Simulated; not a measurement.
# Sn(CN)H3 (CH₃NSn): geometry optimisation

The runs use an electronic-structure code; RKS B3LYP-D4/def2-TZVP.

## Step 1: Where the work starts

6 atoms, charge 0, spin multiplicity 1.

Atoms are counted from 1 here; the program's logs count them from 0.

Bond lengths: Sn1–C2 2.136 Å, Sn1–H4 1.716 Å, Sn1–H5 1.716 Å, Sn1–H6 1.716 Å, C2–N3 1.174 Å. Angles: C2–Sn1–H4 106.4°, C2–Sn1–H5 106.4°, C2–Sn1–H6 106.4°, H4–Sn1–H5 112.4°, H4–Sn1–H6 112.4°, H5–Sn1–H6 112.4°, Sn1–C2–N3 179.8°.

Geometry (Å):

```mol
CH3NSn
  3D, bonds by distance, orders not assigned

  6  5  0  0  0  0  0  0  0  0999 V2000
   -0.0108   -0.0066   -0.6657 Sn  0  0
    0.0221    0.0159    1.4702 C   0  0
    0.0431    0.0259    2.6441 N   0  0
    1.6278   -0.0056   -1.1744 H   0  0
   -0.8464    1.4106   -1.1527 H   0  0
   -0.8358   -1.4402   -1.1216 H   0  0
  1  2  8  0
  1  4  8  0
  1  5  8  0
  1  6  8  0
  2  3  8  0
M  END
```

## Step 2: Relaxation

Contents of input.yaml:

```yaml
crystal:
  periodic: [false, false, false]
  atoms:
    - { symbol: Sn, position_ang: [-0.010811, -0.006597, -0.665679] }
    - { symbol: C, position_ang: [0.022135, 0.015889, 1.470225] }
    - { symbol: "N", position_ang: [0.043101, 0.025929, 2.644081] }
    - { symbol: H, position_ang: [1.627779, -0.005557, -1.174355] }
    - { symbol: H, position_ang: [-0.846379, 1.410569, -1.152709] }
    - { symbol: H, position_ang: [-0.835835, -1.440223, -1.121563] }
basis:
  gaussian: { orbitals: def2-TZVP }
hamiltonian:
  xc: { name: B3LYP }
  dispersion: d4
output:
  forces: true
relax:
  f_tol: 0.003
  max_steps: 120
```

Launch:

```sh
$ dft run input.yaml --threads 1 --pin off --max-ram 2560MiB --backend cpu --events-out ev --progress --plain --runs-dir out
```

Q: Estimate wall time and peak memory on 1 thread of Arm Neoverse V1, shared host.

About 26 s, with a peak of 0.22 GiB.
